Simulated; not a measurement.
# HfF+: geometry and frequencies at several levels, part 2 of 2

Wanted for HfF+: geometry and frequencies at several levels. Charge +1.

Gaussian bases.

**6. Frequencies, LDA/def2-SVP**

Contents of input.yaml:

```yaml
crystal:
  periodic: [false, false, false]
  atoms:
    - { symbol: F, position_ang: [0.0, 0.0, 0.17413315] }
    - { symbol: Hf, position_ang: [0.0, 0.0, 1.97319685] }
total_charge: 1
basis:
  gaussian: { orbitals: def2-SVP }
hamiltonian:
  xc: lda
phonons: {}
```

The run is started by

```console
dft run input.yaml --threads 1 --pin off --max-ram 2560MiB --backend cpu --events-out ev --progress --plain --runs-dir out
```

Output:

```text
Warning: RAYON_NUM_THREADS=1 ignored (pool sized by the plan → 1); use --threads N
Engine: dft, x86_64-unknown-linux-gnu
Functional definition: SPW92
  exchange = slater_x
  correlation = pw_c
462 factors; their error is unknown
mean field evaluation 1: about -3973.2302 eV, gradient 1.0e2 eV
mean field evaluation 2: about -3602.1729 eV, gradient 2.8e2 eV
mean field evaluation 4: about -3991.4281 eV, gradient 1.7e1 eV
mean field evaluation 8: about -3992.5746 eV, gradient 3.9e-1 eV
mean field evaluation 16: about -3992.5097 eV, gradient 2.1e-5 eV
mean field -3992.50973369 eV, -146.7220264929 hartree, gradient 2.0e-5 eV, S^2 0.000000; 0 other end points of the search recorded, 0 dependent functions left out
the calculation of the forces begins
reference -3992.50977490 eV, -146.7220280074 hartree; 10, 10 occupied and 36, 36 virtual orbitals, 462 factors
these checks for a lower state are left out or cut short: stability, starts, cluster_reference, orbital_swaps, neighbouring_geometries, increment
462 factors; their error is unknown
mean field -3992.50973369 eV, -146.7220264929 hartree, gradient 1.3e-6 eV, S^2 0.000000; 0 other end points of the search recorded, 0 dependent functions left out
the calculation of the forces begins
reference -3992.50977491 eV, -146.7220280074 hartree; 10, 10 occupied and 36, 36 virtual orbitals, 462 factors
these checks for a lower state are left out or cut short: stability, starts, cluster_reference, orbital_swaps, neighbouring_geometries, increment
462 factors; their error is unknown
mean field evaluation 32: about -3992.5749 eV, gradient 3.0e-4 eV
mean field -3992.50973369 eV, -146.7220264929 hartree, gradient 1.3e-6 eV, S^2 0.000000; 0 other end points of the search recorded, 0 dependent functions left out
the calculation of the forces begins
reference -3992.50977491 eV, -146.7220280074 hartree; 10, 10 occupied and 36, 36 virtual orbitals, 462 factors
these checks for a lower state are left out or cut short: stability, starts, cluster_reference, orbital_swaps, neighbouring_geometries, increment
462 factors; their error is unknown
mean field -3992.50973369 eV, -146.7220264929 hartree, gradient 1.3e-6 eV, S^2 0.000000; 0 other end points of the search recorded, 0 dependent functions left out
the calculation of the forces begins
reference -3992.50977491 eV, -146.7220280074 hartree; 10, 10 occupied and 36, 36 virtual orbitals, 462 factors
these checks for a lower state are left out or cut short: stability, starts, cluster_reference, orbital_swaps, neighbouring_geometries, increment
462 factors; their error is unknown
mean field -3992.50973369 eV, -146.7220264929 hartree, gradient 1.3e-6 eV, S^2 0.000000; 0 other end points of the search recorded, 0 dependent functions left out
the calculation of the forces begins
reference -3992.50977491 eV, -146.7220280074 hartree; 10, 10 occupied and 36, 36 virtual orbitals, 462 factors
these checks for a lower state are left out or cut short: stability, starts, cluster_reference, orbital_swaps, neighbouring_geometries, increment
462 factors; their error is unknown
mean field -3992.50960358 eV, -146.7220217113 hartree, gradient 1.3e-6 eV, S^2 0.000000; 0 other end points of the search recorded, 0 dependent functions left out
the calculation of the forces begins
reference -3992.50964479 eV, -146.7220232256 hartree; 10, 10 occupied and 36, 36 virtual orbitals, 462 factors
these checks for a lower state are left out or cut short: stability, starts, cluster_reference, orbital_swaps, neighbouring_geometries, increment
462 factors; their error is unknown
mean field evaluation 64: about -3992.5748 eV, gradient 9.6e-4 eV
mean field -3992.50960779 eV, -146.7220218661 hartree, gradient 1.3e-6 eV, S^2 0.000000; 0 other end points of the search recorded, 0 dependent functions left out
the calculation of the forces begins
reference -3992.50964901 eV, -146.7220233809 hartree; 10, 10 occupied and 36, 36 virtual orbitals, 462 factors
these checks for a lower state are left out or cut short: stability, starts, cluster_reference, orbital_swaps, neighbouring_geometries, increment
462 factors; their error is unknown
mean field -3992.50973369 eV, -146.7220264929 hartree, gradient 1.3e-6 eV, S^2 0.000000; 0 other end points of the search recorded, 0 dependent functions left out
the calculation of the forces begins
reference -3992.50977491 eV, -146.7220280074 hartree; 10, 10 occupied and 36, 36 virtual orbitals, 462 factors
these checks for a lower state are left out or cut short: stability, starts, cluster_reference, orbital_swaps, neighbouring_geometries, increment
462 factors; their error is unknown
mean field -3992.50973369 eV, -146.7220264929 hartree, gradient 1.3e-6 eV, S^2 0.000000; 0 other end points of the search recorded, 0 dependent functions left out
the calculation of the forces begins
reference -3992.50977491 eV, -146.7220280074 hartree; 10, 10 occupied and 36, 36 virtual orbitals, 462 factors
these checks for a lower state are left out or cut short: stability, starts, cluster_reference, orbital_swaps, neighbouring_geometries, increment
462 factors; their error is unknown
mean field -3992.50973369 eV, -146.7220264929 hartree, gradient 1.3e-6 eV, S^2 0.000000; 0 other end points of the search recorded, 0 dependent functions left out
the calculation of the forces begins
reference -3992.50977491 eV, -146.7220280074 hartree; 10, 10 occupied and 36, 36 virtual orbitals, 462 factors
these checks for a lower state are left out or cut short: stability, starts, cluster_reference, orbital_swaps, neighbouring_geometries, increment
462 factors; their error is unknown
mean field evaluation 96: about -3992.5749 eV, gradient 3.0e-4 eV
mean field -3992.50973369 eV, -146.7220264929 hartree, gradient 1.3e-6 eV, S^2 0.000000; 0 other end points of the search recorded, 0 dependent functions left out
the calculation of the forces begins
reference -3992.50977491 eV, -146.7220280074 hartree; 10, 10 occupied and 36, 36 virtual orbitals, 462 factors
these checks for a lower state are left out or cut short: stability, starts, cluster_reference, orbital_swaps, neighbouring_geometries, increment
462 factors; their error is unknown
mean field -3992.50960779 eV, -146.7220218661 hartree, gradient 1.3e-6 eV, S^2 0.000000; 0 other end points of the search recorded, 0 dependent functions left out
the calculation of the forces begins
reference -3992.50964901 eV, -146.7220233809 hartree; 10, 10 occupied and 36, 36 virtual orbitals, 462 factors
these checks for a lower state are left out or cut short: stability, starts, cluster_reference, orbital_swaps, neighbouring_geometries, increment
462 factors; their error is unknown
mean field -3992.50960358 eV, -146.7220217113 hartree, gradient 1.3e-6 eV, S^2 0.000000; 0 other end points of the search recorded, 0 dependent functions left out
the calculation of the forces begins
reference -3992.50964479 eV, -146.7220232256 hartree; 10, 10 occupied and 36, 36 virtual orbitals, 462 factors
Total energy: -3992.50977490 eV, -146.7220280074 hartree
Atom 0 at     0.000000     0.000000     0.174133 Å, force    -0.000000    -0.000000    -0.000626 eV/Å
Atom 1 at     0.000000     0.000000     1.973197 Å, force     0.000000     0.000000     0.000626 eV/Å
Dipole moment:    -0.000000    -0.000000     0.611067 e Å
Vibrations: 805.43 cm⁻¹, zero-point energy 0.049930 eV
```

Run time: 4.3 s. Hardware: 1 thread of Intel Xeon Platinum 8488C (Sapphire Rapids), shared host; peak memory 0.1 GiB.

Harmonic frequencies (cm⁻¹; negative: imaginary): 805.

**7. Relaxation, PBE-D4/def2-SVP**

Contents of input.yaml:

```yaml
crystal:
  periodic: [false, false, false]
  atoms:
    - { symbol: F, position_ang: [0.0, 0.0, 0.16392081] }
    - { symbol: Hf, position_ang: [0.0, 0.0, 1.98340919] }
total_charge: 1
basis:
  gaussian: { orbitals: def2-SVP }
hamiltonian:
  xc: pbe
  dispersion: d4
relax:
  f_tol: 0.002
  max_steps: 150
```

The run is started by

```console
dft run input.yaml --threads 1 --pin off --max-ram 2560MiB --backend cpu --events-out ev --progress --plain --runs-dir out
```

Output:

```text
Warning: RAYON_NUM_THREADS=1 ignored (pool sized by the plan → 1); use --threads N
[... 2 set-up lines as earlier in the session ...]
Functional definition: PBE
  parameter kappa = 0.804
  parameter beta = 0.06672455060314922
  exchange = pbe_x(kappa = kappa, mu = beta*pi^2/3)
  correlation = pbe_c(beta = beta)
462 factors; their error is unknown
mean field evaluation 1: about -3991.7100 eV, gradient 1.0e2 eV
mean field evaluation 2: about -3622.2556 eV, gradient 2.8e2 eV
mean field evaluation 4: about -4009.9780 eV, gradient 1.7e1 eV
mean field evaluation 8: about -4011.0955 eV, gradient 3.5e-1 eV
mean field evaluation 16: about -4011.0291 eV, gradient 9.7e-5 eV
mean field evaluation 32: about -4008.9401 eV, gradient 6.0e-5 eV
mean field -4011.02905665 eV, -147.4025990587 hartree, gradient 3.9e-6 eV, S^2 0.000000; 4 other end points of the search recorded, 0 dependent functions left out
the calculation of the forces begins
reference -4011.02909947 eV, -147.4026006324 hartree; 10, 10 occupied and 36, 36 virtual orbitals, 462 factors
relax step   1: F+E_penalty+E_count = -4011.04937776 eV  Δ(F+E_penalty+E_count) = +0.000e0 eV  max|allowed force component| = 1.686e-2 eV/Å  Δτ_max = 0.0000 Å  (110 SCF iters, accepted)
these checks for a lower state are left out or cut short: starts, cluster_reference, orbital_swaps, neighbouring_geometries, increment
462 factors; their error is unknown
mean field -4011.02905948 eV, -147.4025991629 hartree, gradient 9.7e-6 eV, S^2 0.000000; 0 other end points of the search recorded, 0 dependent functions left out
the calculation of the forces begins
reference -4011.02910230 eV, -147.4026007365 hartree; 10, 10 occupied and 36, 36 virtual orbitals, 462 factors
relax step   2: F+E_penalty+E_count = -4011.04938152 eV  Δ(F+E_penalty+E_count) = -3.755e-6 eV  max|allowed force component| = 1.253e-3 eV/Å  Δτ_max = 0.0002 Å  (31 SCF iters, accepted)
462 factors; their error is unknown
mean field evaluation 64: about -4011.0916 eV, gradient 6.7e-1 eV
mean field evaluation 96: about -4008.9396 eV, gradient 9.7e-4 eV
mean field -4011.02905948 eV, -147.4025991629 hartree, gradient 1.1e-5 eV, S^2 0.000000; 5 other end points of the search recorded, 0 dependent functions left out
the calculation of the forces begins
reference -4011.02910230 eV, -147.4026007365 hartree; 10, 10 occupied and 36, 36 virtual orbitals, 462 factors
Total energy: -4011.04942434 eV, -147.4033475574 hartree
Atom 0 at    -0.000000     0.000000     0.164128 Å, force     0.000000     0.000000     0.001253 eV/Å
Atom 1 at     0.000000    -0.000000     1.983202 Å, force    -0.000000    -0.000000    -0.001253 eV/Å
Dipole moment:    -0.000000     0.000000     0.641545 e Å
```

It took 4.5 s on 1 thread of Intel Xeon Platinum 8488C (Sapphire Rapids), shared host; peak memory 0.11 GiB.

Relaxation path:

| step | E - E(step 1) (eV) | largest force component (eV/Å) |
| --- | --- | --- |
| 1 | 0.0000 | 0.0169 |
| 2 | 0.0000 | 0.0013 |

Step 1 is the start.

Before: Bond lengths: F1–Hf2 1.819 Å.

After: Bond lengths: F1–Hf2 1.819 Å.

**8. Frequencies, PBE-D4/def2-SVP**

Contents of input.yaml:

```yaml
crystal:
  periodic: [false, false, false]
  atoms:
    - { symbol: F, position_ang: [0.0, 0.0, 0.16412805] }
    - { symbol: Hf, position_ang: [0.0, 0.0, 1.98320195] }
total_charge: 1
basis:
  gaussian: { orbitals: def2-SVP }
hamiltonian:
  xc: pbe
  dispersion: d4
phonons: {}
```

The run is started by

```console
dft run input.yaml --threads 1 --pin off --max-ram 2560MiB --backend cpu --events-out ev --progress --plain --runs-dir out
```

Output:

```text
Warning: RAYON_NUM_THREADS=1 ignored (pool sized by the plan → 1); use --threads N
[... 6 set-up lines as earlier in the session ...]
462 factors; their error is unknown
mean field evaluation 1: about -3991.7107 eV, gradient 1.0e2 eV
mean field evaluation 2: about -3622.3128 eV, gradient 2.8e2 eV
mean field evaluation 4: about -4009.9815 eV, gradient 1.7e1 eV
mean field evaluation 8: about -4011.0955 eV, gradient 3.5e-1 eV
mean field evaluation 16: about -4011.0291 eV, gradient 1.1e-5 eV
mean field evaluation 32: about -4008.9396 eV, gradient 9.7e-4 eV
mean field -4011.02905948 eV, -147.4025991629 hartree, gradient 7.7e-6 eV, S^2 0.000000; 4 other end points of the search recorded, 0 dependent functions left out
the calculation of the forces begins
reference -4011.02910230 eV, -147.4026007365 hartree; 10, 10 occupied and 36, 36 virtual orbitals, 462 factors
these checks for a lower state are left out or cut short: stability, starts, cluster_reference, orbital_swaps, neighbouring_geometries, increment
462 factors; their error is unknown
mean field -4011.02905948 eV, -147.4025991629 hartree, gradient 1.2e-6 eV, S^2 0.000000; 0 other end points of the search recorded, 0 dependent functions left out
the calculation of the forces begins
reference -4011.02910231 eV, -147.4026007365 hartree; 10, 10 occupied and 36, 36 virtual orbitals, 462 factors
these checks for a lower state are left out or cut short: stability, starts, cluster_reference, orbital_swaps, neighbouring_geometries, increment
462 factors; their error is unknown
mean field -4011.02905948 eV, -147.4025991629 hartree, gradient 1.2e-6 eV, S^2 0.000000; 0 other end points of the search recorded, 0 dependent functions left out
the calculation of the forces begins
reference -4011.02910231 eV, -147.4026007365 hartree; 10, 10 occupied and 36, 36 virtual orbitals, 462 factors
these checks for a lower state are left out or cut short: stability, starts, cluster_reference, orbital_swaps, neighbouring_geometries, increment
462 factors; their error is unknown
mean field evaluation 64: about -4011.0291 eV, gradient 1.2e-6 eV
mean field -4011.02905948 eV, -147.4025991629 hartree, gradient 1.2e-6 eV, S^2 0.000000; 0 other end points of the search recorded, 0 dependent functions left out
the calculation of the forces begins
reference -4011.02910231 eV, -147.4026007365 hartree; 10, 10 occupied and 36, 36 virtual orbitals, 462 factors
these checks for a lower state are left out or cut short: stability, starts, cluster_reference, orbital_swaps, neighbouring_geometries, increment
462 factors; their error is unknown
mean field -4011.02905948 eV, -147.4025991629 hartree, gradient 1.2e-6 eV, S^2 0.000000; 0 other end points of the search recorded, 0 dependent functions left out
the calculation of the forces begins
reference -4011.02910231 eV, -147.4026007365 hartree; 10, 10 occupied and 36, 36 virtual orbitals, 462 factors
these checks for a lower state are left out or cut short: stability, starts, cluster_reference, orbital_swaps, neighbouring_geometries, increment
462 factors; their error is unknown
mean field -4011.02893877 eV, -147.4025947268 hartree, gradient 2.4e-6 eV, S^2 0.000000; 0 other end points of the search recorded, 0 dependent functions left out
the calculation of the forces begins
reference -4011.02898159 eV, -147.4025963002 hartree; 10, 10 occupied and 36, 36 virtual orbitals, 462 factors
these checks for a lower state are left out or cut short: stability, starts, cluster_reference, orbital_swaps, neighbouring_geometries, increment
462 factors; their error is unknown
mean field -4011.02894461 eV, -147.4025949415 hartree, gradient 2.4e-6 eV, S^2 0.000000; 0 other end points of the search recorded, 0 dependent functions left out
the calculation of the forces begins
reference -4011.02898744 eV, -147.4025965154 hartree; 10, 10 occupied and 36, 36 virtual orbitals, 462 factors
these checks for a lower state are left out or cut short: stability, starts, cluster_reference, orbital_swaps, neighbouring_geometries, increment
462 factors; their error is unknown
mean field evaluation 96: about -4011.0291 eV, gradient 1.2e-6 eV
mean field -4011.02905948 eV, -147.4025991629 hartree, gradient 1.2e-6 eV, S^2 0.000000; 0 other end points of the search recorded, 0 dependent functions left out
the calculation of the forces begins
reference -4011.02910231 eV, -147.4026007365 hartree; 10, 10 occupied and 36, 36 virtual orbitals, 462 factors
these checks for a lower state are left out or cut short: stability, starts, cluster_reference, orbital_swaps, neighbouring_geometries, increment
462 factors; their error is unknown
mean field -4011.02905948 eV, -147.4025991629 hartree, gradient 1.2e-6 eV, S^2 0.000000; 0 other end points of the search recorded, 0 dependent functions left out
the calculation of the forces begins
reference -4011.02910231 eV, -147.4026007365 hartree; 10, 10 occupied and 36, 36 virtual orbitals, 462 factors
these checks for a lower state are left out or cut short: stability, starts, cluster_reference, orbital_swaps, neighbouring_geometries, increment
462 factors; their error is unknown
mean field -4011.02905948 eV, -147.4025991629 hartree, gradient 1.2e-6 eV, S^2 0.000000; 0 other end points of the search recorded, 0 dependent functions left out
the calculation of the forces begins
reference -4011.02910231 eV, -147.4026007365 hartree; 10, 10 occupied and 36, 36 virtual orbitals, 462 factors
these checks for a lower state are left out or cut short: stability, starts, cluster_reference, orbital_swaps, neighbouring_geometries, increment
462 factors; their error is unknown
mean field -4011.02905948 eV, -147.4025991629 hartree, gradient 1.2e-6 eV, S^2 0.000000; 0 other end points of the search recorded, 0 dependent functions left out
the calculation of the forces begins
reference -4011.02910231 eV, -147.4026007365 hartree; 10, 10 occupied and 36, 36 virtual orbitals, 462 factors
these checks for a lower state are left out or cut short: stability, starts, cluster_reference, orbital_swaps, neighbouring_geometries, increment
462 factors; their error is unknown
mean field evaluation 128: about -4011.0289 eV, gradient 2.5e-6 eV
mean field -4011.02894461 eV, -147.4025949415 hartree, gradient 2.4e-6 eV, S^2 0.000000; 0 other end points of the search recorded, 0 dependent functions left out
the calculation of the forces begins
reference -4011.02898744 eV, -147.4025965154 hartree; 10, 10 occupied and 36, 36 virtual orbitals, 462 factors
these checks for a lower state are left out or cut short: stability, starts, cluster_reference, orbital_swaps, neighbouring_geometries, increment
462 factors; their error is unknown
mean field -4011.02893877 eV, -147.4025947268 hartree, gradient 2.4e-6 eV, S^2 0.000000; 0 other end points of the search recorded, 0 dependent functions left out
the calculation of the forces begins
reference -4011.02898159 eV, -147.4025963002 hartree; 10, 10 occupied and 36, 36 virtual orbitals, 462 factors
Total energy: -4011.04942434 eV, -147.4033475574 hartree
Atom 0 at     0.000000     0.000000     0.164128 Å, force     0.000000    -0.000000     0.001254 eV/Å
Atom 1 at     0.000000     0.000000     1.983202 Å, force    -0.000000     0.000000    -0.001254 eV/Å
Dipole moment:    -0.000000     0.000000     0.641544 e Å
Vibrations: 772.60 cm⁻¹, zero-point energy 0.047895 eV
```

Run time: 7.1 s. Hardware: 1 thread of Intel Xeon Platinum 8488C (Sapphire Rapids), shared host; peak memory 0.11 GiB.

Harmonic frequencies (cm⁻¹; negative: imaginary): 773.

**9. The levels compared**

```
          level  F1–Hf2 (Å)  rotational constants (MHz)  highest frequency (cm⁻¹)  CPU time
    HF/def2-SVP      1.8277                      8804.4                       790     1.7 s
   LDA/def2-SVP      1.7991                      9086.5                       805     1.9 s
PBE-D4/def2-SVP      1.8191                      8887.7                       773     4.5 s
```

Constants are for the commonest isotopes at the equilibrium geometry; times are CPU times of the relaxations.

**10. Outcome**

This closing draws on all 2 parts.

| quantity | value |
| --- | --- |
| F1–Hf2 at PBE-D4/def2-SVP | 1.819 Å |
| frequencies at PBE-D4/def2-SVP | 773 cm⁻¹ |

In words: The F–Hf distance spreads over 0.029 Å, from LDA/def2-SVP (shortest) to HF/def2-SVP. No mode is imaginary, so the geometry is a minimum. Heavy atoms carry effective core potentials in def2 sets, and spin-orbit coupling is left out.
